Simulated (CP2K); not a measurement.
# AlAsH6 (SMILES [H][Al]([H])([H])<-[AsH3]): PM6

Aim: the energy difference between two shapes of AlAsH6 at PM6, from 2 runs. 

Program for the calculation: CP2K 2026.2.

5 further runs of the same task are left out: 3 that didn't finish, 2 set aside as unsound or not needed.

## (1) The system as given

The species is AlAsH6 (8 atoms), meant as a singlet with charge 0. SMILES: `[H][Al]([H])([H])<-[AsH3]`. Geometry: a GFN2-xTB relaxation, a rough one for these elements and not checked as a minimum.

Bond lengths: Al1–As2 2.650 Å, As2–H3 1.495 Å, As2–H4 1.492 Å, As2–H5 1.493 Å, Al1–H6 1.570 Å, Al1–H7 1.569 Å, Al1–H8 1.570 Å. Some angles: Al1–As2–H3 125.8°, Al1–As2–H4 123.4°, Al1–As2–H5 125.1°, As2–Al1–H6 94.8°, As2–Al1–H7 95.4°, As2–Al1–H8 94.7°, H3–As2–H4 90.7°, H3–As2–H5 90.7°, H4–As2–H5 90.6°, H6–Al1–H7 119.3°.

## (2) Energy and gradient at PM6

Input file mol.inp:

```
&GLOBAL
  PROJECT_NAME mol
  RUN_TYPE ENERGY_FORCE
  PRINT_LEVEL MEDIUM
&END GLOBAL
&FORCE_EVAL
  METHOD Quickstep
  &DFT
    &QS
      METHOD PM6
      EPS_DEFAULT 1.0E-10
      &SE
        &COULOMB
          CUTOFF [angstrom] 50
          RC_RANGE [angstrom] 0
        &END COULOMB
        &EXCHANGE
          CUTOFF [angstrom] 50
          RC_RANGE [angstrom] 0
        &END EXCHANGE
      &END SE
    &END QS
    &POISSON
      PERIODIC NONE
      POISSON_SOLVER ANALYTIC
    &END POISSON
    # self-consistent field
    &SCF
      SCF_GUESS ATOMIC
      EPS_SCF 1.0E-07
      MAX_SCF 100
      &DIAGONALIZATION
        ALGORITHM STANDARD
      &END DIAGONALIZATION
      &MIXING
        METHOD DIRECT_P_MIXING
        ALPHA 0.4
      &END MIXING
    &END SCF
    &PRINT
      &MOMENTS
        PERIODIC F
        REFERENCE COM
        MAX_MOMENT 1
      &END MOMENTS
      &MO ON
        ENERGIES T
        OCCUPATION_NUMBERS T
        NDIGITS 6
        &EACH
          QS_SCF 0
        &END EACH
        ADD_LAST NUMERIC
      &END MO
      &HIRSHFELD OFF
      &END HIRSHFELD
    &END PRINT
  &END DFT
  &SUBSYS
    # vacuum box
    &CELL
      ABC 12.8 12.7 13.7
      PERIODIC NONE
    &END CELL
    &COORD
      Al    -0.005490     0.012030    -1.593310
      As     0.001430     0.005690     1.056400
      H      0.730910     0.974730     1.930380
      H      0.500630    -1.138030     1.874690
      H     -1.212530     0.114530     1.918830
      H      1.558260    -0.016430    -1.729350
      H     -0.764260     1.377990    -1.734690
      H     -0.808950    -1.330510    -1.722940
    &END COORD
    &TOPOLOGY
      &CENTER_COORDINATES
      &END CENTER_COORDINATES
    &END TOPOLOGY
  &END SUBSYS
  &PRINT
    &FORCES ON
    &END FORCES
  &END PRINT
&END FORCE_EVAL
```

Started as:

```bash
OMP_NUM_THREADS=1 cp2k.psmp mol.inp > mol.out
```

Log, shortened:

```text
CP2K| version string:                                       CP2K version 2026.2
[...]
 GLOBAL| Method name                                                        CP2K
[...]
 GLOBAL| Run type                                                   ENERGY_FORCE
[...]
                             - Atoms:                                          8
[...]
                             - Spherical basis functions:                     24
[...]
 Number of electrons:                                                         14
[...]
     1 P_Mix/Diag. 0.40E+00    0.0     0.80271379        -5.8517517082 -5.85E+00
[...]
    17 DIIS/Diag.  0.25E-07    0.0     0.00000003        -9.2545216171 -3.91E-14
  *** SCF run converged in    17 steps ***
  Core-core repulsion energy [eV]:                            410.15775450327862
  Core Hamiltonian energy [eV]:                              -380.31868537297117
  Two-electron integral energy [eV]:                         -563.33481852210991
  Electronic energy [eV]:                                    -661.98609463402613
  Total energy [eV]:                                         -251.82834013074753
  Atomic reference energy [eV]:                               258.61075014142324
  Heat of formation [kcal/mol]:                               156.40610285876448
[...]
 SE_DIPOLE| Moment [Debye]         -0.00865143       0.00901199      -3.83551108
 SE_DIPOLE| Derivative [a.u.]       0.00000000       0.00000000       0.00000000
 ENERGY| Total FORCE_EVAL ( QS ) energy [hartree]             -9.254521617064771
 FORCES| Atomic forces [hartree/bohr]
 FORCES|   Atom     x               y               z               |f|
 FORCES|      1  8.20686610E-05 -4.03411053E-05 -4.34813480E-02   4.34814442E-02
 FORCES|      2  4.62587356E-04 -1.00159828E-04  7.44799361E-02   7.44814399E-02
 FORCES|      3  7.72326720E-03  1.07320816E-02 -7.79839006E-03   1.53506130E-02
 FORCES|      4  5.69485906E-03 -1.25816231E-02 -7.33874247E-03   1.56392391E-02
 FORCES|      5 -1.37469030E-02  1.65177065E-03 -7.38201081E-03   1.56907544E-02
 FORCES|      6  3.03571756E-03 -7.27874498E-06 -2.83793873E-03   4.15566244E-03
 FORCES|      7 -1.61356302E-03  2.92250732E-03 -2.84924063E-03   4.38894142E-03
 FORCES|      8 -1.63803380E-03 -2.57695682E-03 -2.79226532E-03   4.13770550E-03
 FORCES| Sum     1.38777878E-17 -3.12250226E-17  8.32667268E-17
 FORCES| Total atomic force                                       9.00052378E-17
[...]
```

Run time: 1.2 s. Hardware: 1 thread of AMD EPYC 7R43 (Zen 3), shared host; peak memory 0.18 GiB.

## (3) The distorted shape, same level

Input file job.inp:

```
&GLOBAL
  PROJECT_NAME job
  RUN_TYPE ENERGY_FORCE
  PRINT_LEVEL MEDIUM
&END GLOBAL

&FORCE_EVAL
  METHOD Quickstep
  &DFT
    CHARGE 0
    MULTIPLICITY 1
    ! Quickstep
    &QS
      METHOD PM6
      EPS_DEFAULT 1.0E-10
      &SE
        &COULOMB
          CUTOFF [angstrom] 50
          RC_RANGE [angstrom] 0
        &END COULOMB
        &EXCHANGE
          CUTOFF [angstrom] 50
          RC_RANGE [angstrom] 0
        &END EXCHANGE
      &END SE
    &END QS
    ! cluster boundary conditions
    &POISSON
      PERIODIC NONE
      POISSON_SOLVER ANALYTIC
    &END POISSON
    ! SCF settings
    &SCF
      SCF_GUESS ATOMIC
      EPS_SCF 1.0E-07
      MAX_SCF 100
      &DIAGONALIZATION
        ALGORITHM STANDARD
      &END DIAGONALIZATION
      &MIXING
        METHOD DIRECT_P_MIXING
        ALPHA 0.4
      &END MIXING
    &END SCF
    ! extra output
    &PRINT
      &MOMENTS
        PERIODIC F
        REFERENCE COM
        MAX_MOMENT 1
      &END MOMENTS
      &MO ON
        ENERGIES T
        OCCUPATION_NUMBERS T
        NDIGITS 6
        &EACH
          QS_SCF 0
        &END EACH
        ADD_LAST NUMERIC
      &END MO
      &HIRSHFELD OFF
      &END HIRSHFELD
    &END PRINT
  &END DFT
  &SUBSYS
    ! vacuum box
    &CELL
      ABC [angstrom] 12.7 12.7 13.7
      PERIODIC NONE
    &END CELL
    &COORD
      Al    -0.010976    -0.038825    -1.602868
      As     0.017560     0.015465     1.070604
      H      0.736818     0.980109     1.978931
      H      0.489061    -1.109297     1.857636
      H     -1.169670     0.126129     1.911018
      H      1.550302     0.003729    -1.714982
      H     -0.762591     1.383354    -1.737812
      H     -0.780236    -1.321750    -1.701572
    &END COORD
    &TOPOLOGY
      &CENTER_COORDINATES
      &END CENTER_COORDINATES
    &END TOPOLOGY
  &END SUBSYS
  &PRINT
    &FORCES ON
    &END FORCES
  &END PRINT
&END FORCE_EVAL
```

Started as:

```bash
OMP_NUM_THREADS=1 cp2k.psmp -i job.inp > job.out 2>&1
```

Log, shortened:

```text
CP2K| version string:                                       CP2K version 2026.2
[...]
 GLOBAL| Method name                                                        CP2K
[...]
 GLOBAL| Run type                                                   ENERGY_FORCE
[...]
                             - Atoms:                                          8
[...]
                             - Spherical basis functions:                     24
[...]
 Number of electrons:                                                         14
[...]
     1 P_Mix/Diag. 0.40E+00    0.0     0.80665876        -5.8199321251 -5.82E+00
[...]
    17 DIIS/Diag.  0.25E-07    0.0     0.00000003        -9.2503594759 -5.15E-14
  *** SCF run converged in    17 steps ***
  Core-core repulsion energy [eV]:                            411.88689926472125
  Core Hamiltonian energy [eV]:                              -380.84508213815218
  Two-electron integral energy [eV]:                         -565.51379927490541
  Electronic energy [eV]:                                    -663.60198177560494
  Total energy [eV]:                                         -251.71508251088363
  Atomic reference energy [eV]:                               258.61075014142324
  Heat of formation [kcal/mol]:                               159.01788582589418
[...]
 ENERGY| Total FORCE_EVAL ( QS ) energy [hartree]             -9.250359475938064
 FORCES| Atomic forces [hartree/bohr]
 FORCES|   Atom     x               y               z               |f|
 FORCES|      1  8.78880110E-03  4.94252578E-02 -4.14143362E-02   6.50787706E-02
 FORCES|      2  8.24049615E-03  1.60163910E-02  6.05857838E-02   6.32065483E-02
 FORCES|      3  6.68832756E-03  8.02863760E-03 -1.12017025E-02   1.53189714E-02
 FORCES|      4  1.20146240E-02 -2.65830131E-02  2.25279897E-03   2.92588940E-02
 FORCES|      5 -2.68990832E-02  2.68876390E-03  5.66185803E-04   2.70390587E-02
 FORCES|      6  5.31006924E-03 -2.03127263E-03 -3.62595932E-03   6.74318061E-03
 FORCES|      7  5.49615302E-03 -1.43677936E-02 -1.52202391E-03   1.54582582E-02
 FORCES|      8 -1.96393878E-02 -3.31769710E-02 -5.64074660E-03   3.89645349E-02
 FORCES| Sum     4.85722573E-17  6.93889390E-17  3.60822483E-16
 FORCES| Total atomic force                                       3.70630481E-16
[...]
```

Wall time 1.1 s (1 thread of AMD EPYC 7R43 (Zen 3), shared host); peak memory 0.18 GiB.

## (4) Summary of results

At PM6:

| quantity | value |
| --- | --- |
| first shape: total energy | -9.25452 Eh |
| first shape: dipole moment | 3.84 D |
| first shape: HOMO energy | -10.83 eV |
| first shape: heat of formation at this unrelaxed shape | 156.4 kcal/mol |
| first shape: largest force on an atom | 3.830 eV/Å |
| distorted shape: total energy | -9.25036 Eh |
| distorted shape: dipole moment | 3.66 D |
| distorted shape: HOMO energy | -10.68 eV |
| distorted shape: heat of formation at this unrelaxed shape | 159.0 kcal/mol |
| distorted shape: largest force on an atom | 3.346 eV/Å |
| energy change with the atoms displaced | 0.113 eV |

What this shows: With the atoms displaced the energy rises by 0.11 eV (10.9 kJ/mol). The first shape isn't relaxed at this level, so the change isn't measured from a minimum. The largest force (first shape) is 3.83 eV/Å: the shape isn't a stationary point for this species at this level.
